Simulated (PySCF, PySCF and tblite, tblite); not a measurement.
# [Pt(C2H4)Cl3]- (C2H4Cl3Pt−): a path driven as spin, and NMR exchange

How fast is spin in [Pt(C2H4)Cl3]- (C2H4Cl3Pt−) (`[Cl][Pt-]1([Cl])([Cl])<-[CH2]=[CH2]->1`), and when do the exchanging lines merge?

Computed with tblite 0.8.0 (tight binding) and PySCF 2.14.0 (DFT, with response routines of our own); each step states its level. Atoms count from 0 throughout.

## Step 1: The molecule as given

10 atoms, charge -1, multiplicity 1; geometry from: force field or distance geometry start.

Bonds of the start (Å): C1–C2 1.37, C1–H3 1.09, C1–H4 1.10, C2–H5 1.08, C2–H6 1.09, Pt0–C1 2.12, Pt0–C2 2.14, Pt0–Cl7 2.33, Pt0–Cl8 2.24, Pt0–Cl9 2.32.

## Step 2: GFN2-xTB relaxation, start minimum

The job: settings as JSON, then the geometry in Å.

```
{"job": {"xc": "GFN2-xTB", "basis": "xTB", "kind": "relax"}, "charge": -1, "multiplicity": 1}
Pt    -1.056300    -0.002300    -0.010000
C      0.945300    -0.002800     0.689100
C      0.969200     0.001600    -0.685300
H      1.147200     0.915500     1.238900
H      1.145300    -0.934200     1.238500
H      1.159000    -0.911000    -1.237100
H      1.166200     0.933100    -1.221800
Cl    -1.078000     2.326900     0.020900
Cl    -3.297000    -0.000200    -0.024300
Cl    -1.092000    -2.322000    -0.031400
```

Launch:

```console
OMP_NUM_THREADS=1 python ens_run.py task.json out
```

One launch serves the whole session.

The log of the run:

```text
step      E/eV     max force
  0    -676.44429    0.900
  1    -676.45111    0.430
  2    -676.45293    0.087
  3    -676.45324    0.058
  4    -676.45352    0.052
  5    -676.45359    0.025
  6    -676.45364    0.020
  7    -676.45369    0.027
  8    -676.45372    0.027
  9    -676.45374    0.016
 10    -676.45376    0.010
 11    -676.45377    0.009
 12    -676.45377    0.007
 13    -676.45378    0.008
 14    -676.45378    0.009
 15    -676.45379    0.007
 16    -676.45379    0.005
 17    -676.45379    0.003
```

Gain 0.010 eV; displacement 0.01 Å root mean square.

## Step 3: Relaxed scan, spin

The job: settings as JSON, then the geometry in Å.

```
{"job": {"xc": "GFN2-xTB", "basis": "xTB", "coordinate": [["t", [7, 0, [1, 2], 1], 0.5], ["t", [9, 0, [1, 2], 1], 0.5]], "kind": "drive"}, "charge": -1, "multiplicity": 1}
Pt    -1.063632     0.001628    -0.009278
C      0.952150    -0.005421     0.697390
C      0.960928     0.004357    -0.690031
H      1.150343     0.910883     1.244083
H      1.148278    -0.929781     1.231184
H      1.164569    -0.912516    -1.233722
H      1.166282     0.928026    -1.221556
Cl    -1.081982     2.323158     0.017073
Cl    -3.300831     0.004412    -0.024490
Cl    -1.087224    -2.320093    -0.033191
```

The log of the run:

```text
point  coordinate     E/eV
  0     14.300     -676.42193
  1     28.900     -676.34224
  2     44.000     -676.24845
  3     59.300     -676.17570
  4     74.600     -676.14041
  5     89.800     -676.13226
  6    104.900     -676.13986
  7    120.300     -676.17402
  8    135.500     -676.24558
  9    150.600     -676.33937
 10    165.300     -676.42036
 11    179.800     -676.45355
```

The highest point is number 5, 6.7 kcal/mol above the first.

## Step 4: Nudged elastic band, leg 1

The job, as its differences from that of step 3:

```diff
@@ -1,2 +1,2 @@
-{"job": {"xc": "GFN2-xTB", "basis": "xTB", "coordinate": [["t", [7, 0, [1, 2], 1], 0.5], ["t", [9, 0, [1, 2], 1], 0.5]], "kind": "drive"}, "charge": -1, "multiplicity": 1}
+{"job": {"xc": "GFN2-xTB", "basis": "xTB", "kind": "neb"}, "charge": -1, "multiplicity": 1}
 Pt    -1.063632     0.001628    -0.009278
```

The log of the run:

```text
image   E - E0 / eV
  0       0.0000
  1       0.1146
  2       0.2793
  3       0.3215
  4       0.2782
  5       0.1131
  6       0.0000
```

The highest point is number 3, 7.4 kcal/mol above the first.

## Step 5: Saddle search, leg 1

The job: settings as JSON, then the geometry in Å.

```
{"job": {"xc": "GFN2-xTB", "basis": "xTB", "kind": "saddle"}, "charge": -1, "multiplicity": 1}
Pt    -1.025714     0.000389    -0.007739
C      1.021050    -0.500361     0.480791
C      1.028044     0.497909    -0.467583
H      1.187918    -0.272261     1.527838
H      1.210594    -1.530540     0.200853
H      1.216323     0.267661    -1.510533
H      1.213455     1.528397    -0.185671
Cl    -1.275064     1.687386    -1.620839
Cl    -3.273456     0.006681    -0.018045
Cl    -1.303150    -1.685261     1.600928
```

The log of the run:

```text
step      E/eV     max force
  0    -676.13224   0.0256
  1    -676.13251   0.0010
lowest wavenumbers (cm-1): -49.6 55.8 135.8 153.0 171.7 193.3
```

Point group C2v; 1 imaginary mode, 50i cm⁻¹, carried by C1, C2, H6, H5. Steps downhill from it reached both ends.

## Step 6: DFT refinement, start: B3LYP-D3(BJ)/def2-SVP

The job: settings as JSON, then the geometry in Å.

```
{"job": {"xc": "B3LYP", "basis": "def2-SVP", "kind": "refine"}, "charge": -1, "multiplicity": 1}
Pt    -1.063632     0.001628    -0.009278
C      0.952150    -0.005421     0.697390
C      0.960928     0.004357    -0.690031
H      1.150343     0.910883     1.244083
H      1.148278    -0.929781     1.231184
H      1.164569    -0.912516    -1.233722
H      1.166282     0.928026    -1.221556
Cl    -1.081982     2.323158     0.017073
Cl    -3.300831     0.004412    -0.024490
Cl    -1.087224    -2.320093    -0.033191
```

The log of the run:

```text
step      E/eV     max force
  0    -42949.70761   1.7850
  1    -42949.86800   0.3095
  2    -42949.87249   0.0440
  3    -42949.87263   0.0162
  4    -42949.87264   0.0041
```

Run time: 1.8 min. Hardware: 1 thread of Arm Neoverse N1, shared host; peak memory 0.58 GiB.

Relaxing gained 0.165 eV and moved the atoms by 0.06 Å on average (rms).

DFT refinement, saddle of leg 1: B3LYP-D3(BJ)/def2-SVP:

The job: settings as JSON, then the geometry in Å.

```
{"job": {"xc": "B3LYP", "basis": "def2-SVP", "kind": "refine"}, "charge": -1, "multiplicity": 1}
Pt    -1.026166     0.001475    -0.006992
C      1.021134    -0.499851     0.481988
C      1.029054     0.496916    -0.468037
H      1.196759    -0.270917     1.527294
H      1.203973    -1.531994     0.204228
H      1.218263     0.267467    -1.510824
H      1.211063     1.528518    -0.187799
Cl    -1.275688     1.689700    -1.617548
Cl    -3.275978     0.004655    -0.022327
Cl    -1.302414    -1.685967     1.600016
```

The log of the run:

```text
step      E/eV     max force
  0    -42948.97216   1.6500
  1    -42949.13549   0.2177
  2    -42949.14251   0.0672
  3    -42949.14271   0.0120
```

Wall time 86 s (1 thread of Arm Neoverse N1, shared host); peak memory 0.58 GiB.

Relaxing gained 0.171 eV and moved the atoms by 0.06 Å on average (rms).

## Step 7: Shieldings, start: PBE/def2-TZVP+pcSseg-1

The job: settings as JSON, then the geometry in Å.

```
{"job": {"kind": "nmr", "xc": "PBE", "basis": {"default": "pcSseg-1", "Pt": "def2-TZVP"}, "pop": false}, "charge": -1, "multiplicity": 1}
Pt    -1.050115     0.001660    -0.008926
C      0.960641    -0.006972     0.707089
C      0.969574     0.005679    -0.699161
H      1.123118     0.921061     1.261869
H      1.121310    -0.945085     1.245148
H      1.136968    -0.922716    -1.251869
H      1.139142     0.943419    -1.235143
Cl    -0.991020     2.371089     0.012613
Cl    -3.404501     0.004422    -0.024694
Cl    -0.996234    -2.367904    -0.029464
```

The log of the run:

```text
coarse grid: 48136 points
cycle   1  E = -1577.2347943234  dE = -1.444e+01  |g| = 1.878e+00  |ddm| = 8.245e+00
cycle   2  E = -1560.1726823310  dE =  1.706e+01  |g| = 5.548e+00  |ddm| = 2.647e+01
cycle   3  E = -1577.3129978089  dE = -1.714e+01  |g| = 1.731e+00  |ddm| = 2.646e+01
cycle   4  E = -1577.8755994431  dE = -5.626e-01  |g| = 9.814e-01  |ddm| = 1.246e+00
cycle   5  E = -1577.9797904288  dE = -1.042e-01  |g| = 7.217e-01  |ddm| = 1.211e+00
cycle   6  E = -1578.1016722234  dE = -1.219e-01  |g| = 2.328e-01  |ddm| = 8.452e-01
cycle   7  E = -1578.1104133416  dE = -8.741e-03  |g| = 9.199e-02  |ddm| = 1.640e-01
cycle   8  E = -1578.1123184303  dE = -1.905e-03  |g| = 4.114e-02  |ddm| = 1.091e-01
cycle   9  E = -1578.1127264835  dE = -4.081e-04  |g| = 1.206e-02  |ddm| = 4.922e-02
cycle  10  E = -1578.1127577036  dE = -3.122e-05  |g| = 3.026e-03  |ddm| = 1.433e-02
cycle  11  E = -1578.1127601463  dE = -2.443e-06  |g| = 4.260e-04  |ddm| = 3.970e-03
final grid: 94736 points
cycle  12  E = -1578.1127413964  dE = -3.771e-08  |g| = 5.282e-04  |ddm| = 1.979e-03
cycle  13  E = -1578.1127412425  dE =  1.539e-07  |g| = 1.005e-03  |ddm| = 1.190e-03
cycle  14  E = -1578.1127414109  dE = -1.685e-07  |g| = 4.191e-04  |ddm| = 1.040e-03
cycle  15  E = -1578.1127414474  dE = -3.642e-08  |g| = 8.270e-05  |ddm| = 3.961e-04
cycle  16  E = -1578.1127414490  dE = -1.672e-09  |g| = 1.325e-05  |ddm| = 9.384e-05
cycle  17  E = -1578.1127414491  dE = -5.548e-11  |g| = 4.412e-06  |ddm| = 1.805e-05
converged SCF energy = -1578.1127414491

GIAO shielding tensors (ppm)
atom      isotropic    diamagn.    paramagn.     s11        s22        s33       span
  0 Pt         nan         nan         nan        nan        nan        nan        nan
  1 C      110.466     251.249    -140.783     58.167     99.381    173.851    115.685
  2 C      110.453     251.252    -140.799     58.119     99.398    173.841    115.722
  3 H       27.589      29.725      -2.136     22.752     25.326     34.689     11.937
  4 H       27.590      29.727      -2.137     22.754     25.328     34.688     11.934
  5 H       27.587      29.725      -2.138     22.750     25.323     34.689     11.938
  6 H       27.588      29.725      -2.137     22.752     25.325     34.688     11.936
  7 Cl     891.520    1149.128    -257.609    726.734    913.260   1034.565    307.831
  8 Cl     751.746    1148.069    -396.322    225.789    908.025   1121.425    895.636
  9 Cl     891.669    1149.129    -257.460    726.914    913.495   1034.597    307.683
```

Run time: 44 s. Hardware: 1 thread of Arm Neoverse N1, shared host; peak memory 0.71 GiB.

In short: HOMO -1.44 eV, LUMO 1.16 eV.

## Step 8: Shieldings, saddle of leg 1: PBE/def2-TZVP+pcSseg-1

The job: settings as JSON, then the geometry in Å.

```
{"job": {"kind": "nmr", "xc": "PBE", "basis": {"default": "pcSseg-1", "Pt": "def2-TZVP"}, "pop": false}, "charge": -1, "multiplicity": 1}
Pt    -1.045845     0.001634    -0.007116
C      1.060538    -0.492720     0.492073
C      1.068546     0.489384    -0.477752
H      1.180176    -0.250238     1.549846
H      1.185160    -1.546362     0.236217
H      1.201461     0.246395    -1.533842
H      1.193124     1.542602    -0.220237
Cl    -1.212606     1.762406    -1.629213
Cl    -3.391147     0.003592    -0.024376
Cl    -1.239408    -1.756691     1.614399
```

The log of the run:

```text
coarse grid: 48136 points
cycle   1  E = -1577.1695094522  dE = -1.425e+01  |g| = 1.912e+00  |ddm| = 8.136e+00
cycle   2  E = -1559.6118780341  dE =  1.756e+01  |g| = 5.471e+00  |ddm| = 2.547e+01
cycle   3  E = -1577.0937062960  dE = -1.748e+01  |g| = 1.871e+00  |ddm| = 2.545e+01
cycle   4  E = -1577.7827520020  dE = -6.890e-01  |g| = 1.104e+00  |ddm| = 1.353e+00
cycle   5  E = -1577.9066976374  dE = -1.239e-01  |g| = 8.256e-01  |ddm| = 1.276e+00
cycle   6  E = -1578.0604404219  dE = -1.537e-01  |g| = 3.455e-01  |ddm| = 9.764e-01
cycle   7  E = -1578.0814942529  dE = -2.105e-02  |g| = 1.235e-01  |ddm| = 2.319e-01
cycle   8  E = -1578.0847269982  dE = -3.233e-03  |g| = 6.052e-02  |ddm| = 1.577e-01
cycle   9  E = -1578.0856028814  dE = -8.759e-04  |g| = 1.835e-02  |ddm| = 7.432e-02
cycle  10  E = -1578.0856723673  dE = -6.949e-05  |g| = 4.483e-03  |ddm| = 2.032e-02
cycle  11  E = -1578.0856771328  dE = -4.765e-06  |g| = 8.188e-04  |ddm| = 4.498e-03
final grid: 94736 points
cycle  12  E = -1578.0856599798  dE =  1.191e-06  |g| = 2.518e-03  |ddm| = 4.436e-03
cycle  13  E = -1578.0856434869  dE =  1.649e-05  |g| = 8.963e-03  |ddm| = 1.018e-02
cycle  14  E = -1578.0856612905  dE = -1.780e-05  |g| = 8.306e-04  |ddm| = 7.797e-03
cycle  15  E = -1578.0856614843  dE = -1.938e-07  |g| = 1.320e-04  |ddm| = 9.957e-04
cycle  16  E = -1578.0856614880  dE = -3.653e-09  |g| = 1.306e-05  |ddm| = 1.435e-04
cycle  17  E = -1578.0856614880  dE = -3.001e-11  |g| = 2.869e-06  |ddm| = 1.453e-05
converged SCF energy = -1578.0856614880

GIAO shielding tensors (ppm)
atom      isotropic    diamagn.    paramagn.     s11        s22        s33       span
  0 Pt         nan         nan         nan        nan        nan        nan        nan
  1 C       95.650     251.304    -155.654     27.416     92.979    166.555    139.139
  2 C       95.677     251.303    -155.626     27.464     93.015    166.553    139.089
  3 H       27.166      29.799      -2.633     21.407     25.363     34.727     13.320
  4 H       27.205      29.852      -2.647     21.238     25.766     34.610     13.371
  5 H       27.166      29.798      -2.632     21.407     25.357     34.733     13.326
  6 H       27.205      29.852      -2.647     21.237     25.771     34.607     13.370
  7 Cl     948.173    1148.279    -200.107    675.531   1057.429   1111.558    436.027
  8 Cl     707.471    1147.776    -440.305    486.978    638.484    996.951    509.973
  9 Cl     948.410    1148.280    -199.869    675.721   1057.339   1112.170    436.449
```

It took 44 s on 1 thread of Arm Neoverse N1, shared host; peak memory 0.71 GiB.

Key values: HOMO -1.26 eV, LUMO 0.93 eV.

## Step 9: The path in numbers

The job: settings as JSON, then the geometry in Å.

```
{"job": {"charge": -1, "mult": 1, "kind": "path", "smiles": "[Cl][Pt-]1([Cl])([Cl])<-[CH2]=[CH2]->1", "motion": "spin", "what": "turn of an eta-2 ligand about the metal axis", "atoms": [0, 1, 2], "drives": [{"terms": [["t", [7, 0, [1, 2], 1], 0.5], ["t", [9, 0, [1, 2], 1], 0.5]], "by": 180, "n": 12}], "study": "path", "level": {"kind": "nmr", "xc": "PBE", "basis": {"default": "pcSseg-1", "Pt": "def2-TZVP"}}, "fields": [500, 700, 900], "first": 1, "seed": 419, "refine": {"xc": "B3LYP", "basis": "def2-SVP"}}, "charge": -1, "multiplicity": 1}
Pt    -1.063632     0.001628    -0.009278
C      0.952150    -0.005421     0.697390
C      0.960928     0.004357    -0.690031
H      1.150343     0.910883     1.244083
H      1.148278    -0.929781     1.231184
H      1.164569    -0.912516    -1.233722
H      1.166282     0.928026    -1.221556
Cl    -1.081982     2.323158     0.017073
Cl    -3.300831     0.004412    -0.024490
Cl    -1.087224    -2.320093    -0.033191
```

The log of the run:

```text
stationary points (kcal/mol above the start)
  n  kind          group   xTB      DFT    lowest mode
  0  minimum      C2v      0.00     0.00      73.6
  1  saddle       C2v      7.41    17.15     -49.6
  2  minimum      C2v      0.00     0.00      73.5

GFN2-xTB energies: T/K, barrier G, reaction G (kcal/mol), k forward, k back (1/s)
 150.00     7.55     0.00       62.3       62.7
 200.00     7.66     0.00   3.58e+04    3.6e+04
 250.00     7.78     0.00   1.65e+06   1.66e+06
 298.15     7.91     0.00   1.98e+07   1.98e+07
 350.00     8.06     0.00   1.34e+08   1.35e+08
 400.00     8.22     0.00   5.36e+08   5.38e+08
 500.00     8.57     0.00   3.75e+09   3.76e+09

B3LYP-D3(BJ)/def2-SVP energies: T/K, barrier G, reaction G (kcal/mol), k forward, k back (1/s)
 150.00    16.97     0.00   1.16e-12   1.17e-12
 200.00    17.08     0.00    1.8e-06   1.81e-06
 250.00    17.20     0.00    0.00953    0.00957
 298.15    17.33     0.00       2.44       2.45
 350.00    17.49     0.00        175        176
 400.00    17.65     0.00    3.8e+03   3.82e+03
 500.00    17.99     0.00   2.85e+05   2.86e+05

PBE/pcSseg-1 Pt:def2-TZVP + D3(BJ) energies: T/K, barrier G, reaction G (kcal/mol), k forward, k back (1/s)
 150.00    17.29     0.00   4.03e-13   4.06e-13
 200.00    17.40     0.00   8.17e-07   8.21e-07
 250.00    17.52     0.00    0.00505    0.00508
 298.15    17.65     0.00       1.44       1.44
 350.00    17.80     0.00        112        112
 400.00    17.96     0.00   2.56e+03   2.57e+03
 500.00    18.31     0.00   2.07e+05   2.08e+05
```

Barriers by level (kcal/mol; entropies in cal/(mol K)). Zero-point and thermal terms come from xTB in every row. ΔG‡ leaves symmetry out; the rate counts equivalent paths (a factor of 2); effective ΔG‡, where given, is the barrier that would give that rate by Eyring's equation alone:

| level | ΔE‡ | with zero-point | ΔH‡ | ΔS‡ | ΔG‡ (298 K) | ΔE of reaction | k at 298 K (1/s) | effective ΔG‡ |
| --- | --- | --- | --- | --- | --- | --- | --- | --- |
| GFN2-xTB | 7.41 | 7.39 | 6.94 | -3.3 | 7.91 | 0.00 | 2e+07 | 7.50 |
| B3LYP-D3(BJ)/def2-SVP | 16.83 | 16.81 | 16.36 | -3.3 | 17.33 | 0.00 | 2.4 | 16.92 |
| PBE/pcSseg-1 Pt:def2-TZVP + D3(BJ) | 17.15 | 17.13 | 16.67 | -3.3 | 17.65 | 0.00 | 1.4 | 17.24 |

## Step 10: Shieldings, start: PBE/def2-TZVP+pcSseg-1

The job: settings as JSON, then the geometry in Å.

```
{"job": {"kind": "nmr", "xc": "PBE", "basis": {"default": "pcSseg-1", "Pt": "def2-TZVP"}, "scf": {"max_cycle": 2}, "pop": false}, "charge": -1, "multiplicity": 1}
Pt    -1.050115     0.001660    -0.008926
C      0.960641    -0.006972     0.707089
C      0.969574     0.005679    -0.699161
H      1.123118     0.921061     1.261869
H      1.121310    -0.945085     1.245148
H      1.136968    -0.922716    -1.251869
H      1.139142     0.943419    -1.235143
Cl    -0.991020     2.371089     0.012613
Cl    -3.404501     0.004422    -0.024694
Cl    -0.996234    -2.367904    -0.029464
```

The log of the run:

```text
final grid: 94736 points
cycle   1  E = -1577.2341709382  dE = -1.444e+01  |g| = 1.879e+00  |ddm| = 8.244e+00
cycle   2  E = -1560.1703773969  dE =  1.706e+01  |g| = 5.549e+00  |ddm| = 2.647e+01
SCF not converged, last energy = -1560.1703773969
```

Wall time 8.1 s (1 thread of Arm Neoverse N1, shared host); peak memory 0.47 GiB.

Diagnosis: The cap of 2 cycles ended the SCF at a gradient of 5.5e+00. Cure: raise the cap. Numbers from the part that failed are no properties of the molecule.

## Step 11: Single-point energy, saddle of leg 1: PBE/def2-TZVP+pcSseg-1

The job: settings as JSON, then the geometry in Å.

```
{"job": {"kind": "sp", "xc": "PBE", "basis": {"default": "pcSseg-1", "Pt": "def2-TZVP"}, "scf": {"max_cycle": 2}, "pop": false}, "charge": -1, "multiplicity": 1}
Pt    -1.045845     0.001634    -0.007116
C      1.060538    -0.492720     0.492073
C      1.068546     0.489384    -0.477752
H      1.180176    -0.250238     1.549846
H      1.185160    -1.546362     0.236217
H      1.201461     0.246395    -1.533842
H      1.193124     1.542602    -0.220237
Cl    -1.212606     1.762406    -1.629213
Cl    -3.391147     0.003592    -0.024376
Cl    -1.239408    -1.756691     1.614399
```

The log of the run:

```text
final grid: 94736 points
cycle   1  E = -1577.1686835907  dE = -1.425e+01  |g| = 1.913e+00  |ddm| = 8.135e+00
cycle   2  E = -1559.6086526650  dE =  1.756e+01  |g| = 5.472e+00  |ddm| = 2.547e+01
SCF not converged, last energy = -1559.6086526650
```

Run time: 6.6 s. Hardware: 1 thread of Arm Neoverse N1, shared host; peak memory 0.46 GiB.

Why it failed: The cap of 2 cycles ended the SCF at a gradient of 5.5e+00. Cure: raise the cap. Numbers from the part that failed are no properties of the molecule.

## Step 12: Second level: PBE/pcSseg-1 Pt:def2-TZVP + D3(BJ)

The job: settings as JSON, then the geometry in Å.

```
{"job": {"charge": -1, "mult": 1, "kind": "pathvar", "smiles": "[Cl][Pt-]1([Cl])([Cl])<-[CH2]=[CH2]->1", "motion": "spin", "what": "turn of an eta-2 ligand about the metal axis", "atoms": [0, 1, 2], "drives": [{"terms": [["t", [7, 0, [1, 2], 1], 0.5], ["t", [9, 0, [1, 2], 1], 0.5]], "by": 180, "n": 12}], "study": "path", "level": {"kind": "nmr", "xc": "PBE", "basis": {"default": "pcSseg-1", "Pt": "def2-TZVP"}, "bad": "too few SCF cycles", "scf": {"max_cycle": 2}}, "fields": [500, 700, 900], "first": 1, "seed": 419, "refine": {"xc": "B3LYP", "basis": "def2-SVP"}}, "charge": -1, "multiplicity": 1}
Pt    -1.063632     0.001628    -0.009278
C      0.952150    -0.005421     0.697390
C      0.960928     0.004357    -0.690031
H      1.150343     0.910883     1.244083
H      1.148278    -0.929781     1.231184
H      1.164569    -0.912516    -1.233722
H      1.166282     0.928026    -1.221556
Cl    -1.081982     2.323158     0.017073
Cl    -3.300831     0.004412    -0.024490
Cl    -1.087224    -2.320093    -0.033191
```

The log of the run:

```text
stationary points (kcal/mol above the start)
  n  kind          group   xTB      DFT    lowest mode
  0  minimum      C2v      0.00     0.00      73.6
  1  saddle       C2v      7.41   352.64     -49.6
  2  minimum      C2v      0.00     0.00      73.5

GFN2-xTB energies: T/K, barrier G, reaction G (kcal/mol), k forward, k back (1/s)
 150.00     7.55     0.00       62.3       62.7
 200.00     7.66     0.00   3.58e+04    3.6e+04
 250.00     7.78     0.00   1.65e+06   1.66e+06
 298.15     7.91     0.00   1.98e+07   1.98e+07
 350.00     8.06     0.00   1.34e+08   1.35e+08
 400.00     8.22     0.00   5.36e+08   5.38e+08
 500.00     8.57     0.00   3.75e+09   3.76e+09

B3LYP-D3(BJ)/def2-SVP energies: T/K, barrier G, reaction G (kcal/mol), k forward, k back (1/s)
 150.00    16.97     0.00   1.16e-12   1.17e-12
 200.00    17.08     0.00    1.8e-06   1.81e-06
 250.00    17.20     0.00    0.00953    0.00957
 298.15    17.33     0.00       2.44       2.45
 350.00    17.49     0.00        175        176
 400.00    17.65     0.00    3.8e+03   3.82e+03
 500.00    17.99     0.00   2.85e+05   2.86e+05

PBE/pcSseg-1 Pt:def2-TZVP + D3(BJ) energies: T/K, barrier G, reaction G (kcal/mol), k forward, k back (1/s)
 150.00   352.78     0.00  1.66e-248  1.66e-248
 200.00   352.89     0.00  2.21e-248  2.21e-248
 250.00   353.01     0.00  2.76e-248  2.76e-248
 298.15   353.14     0.00  1.73e-246  1.74e-246
 350.00   353.30     0.00  3.63e-208  3.64e-208
 400.00   353.46     0.00  1.28e-180  1.28e-180
 500.00   353.80     0.00  4.73e-142  4.75e-142
```

This level is unsound on purpose: too few SCF cycles. Its values are not to be used.

The study is incomplete (a stage failed or time ran out), so no barrier is given.

## Step 13: What came out

| quantity | value |
| --- | --- |
| barrier (PBE/pcSseg-1 Pt:def2-TZVP + D3(BJ)) | ΔE‡ 17.1, ΔG‡(298 K) 17.6 kcal/mol |
| barrier (GFN2-xTB) | ΔE‡ 7.4 kcal/mol |
| rate at 298 K | 1.4 s⁻¹ |
| end of the path | the start, renumbered or mirrored |
| stages that failed or stayed incomplete | 3 |

DFT puts the top 17.1 kcal/mol above the start (xTB: 7.4); the rate from the DFT barrier is 1.4 s⁻¹ at 298 K. An error of 1.4 kcal/mol changes that rate tenfold. No two sites that the motion interchanges differ enough in shielding to show exchange.
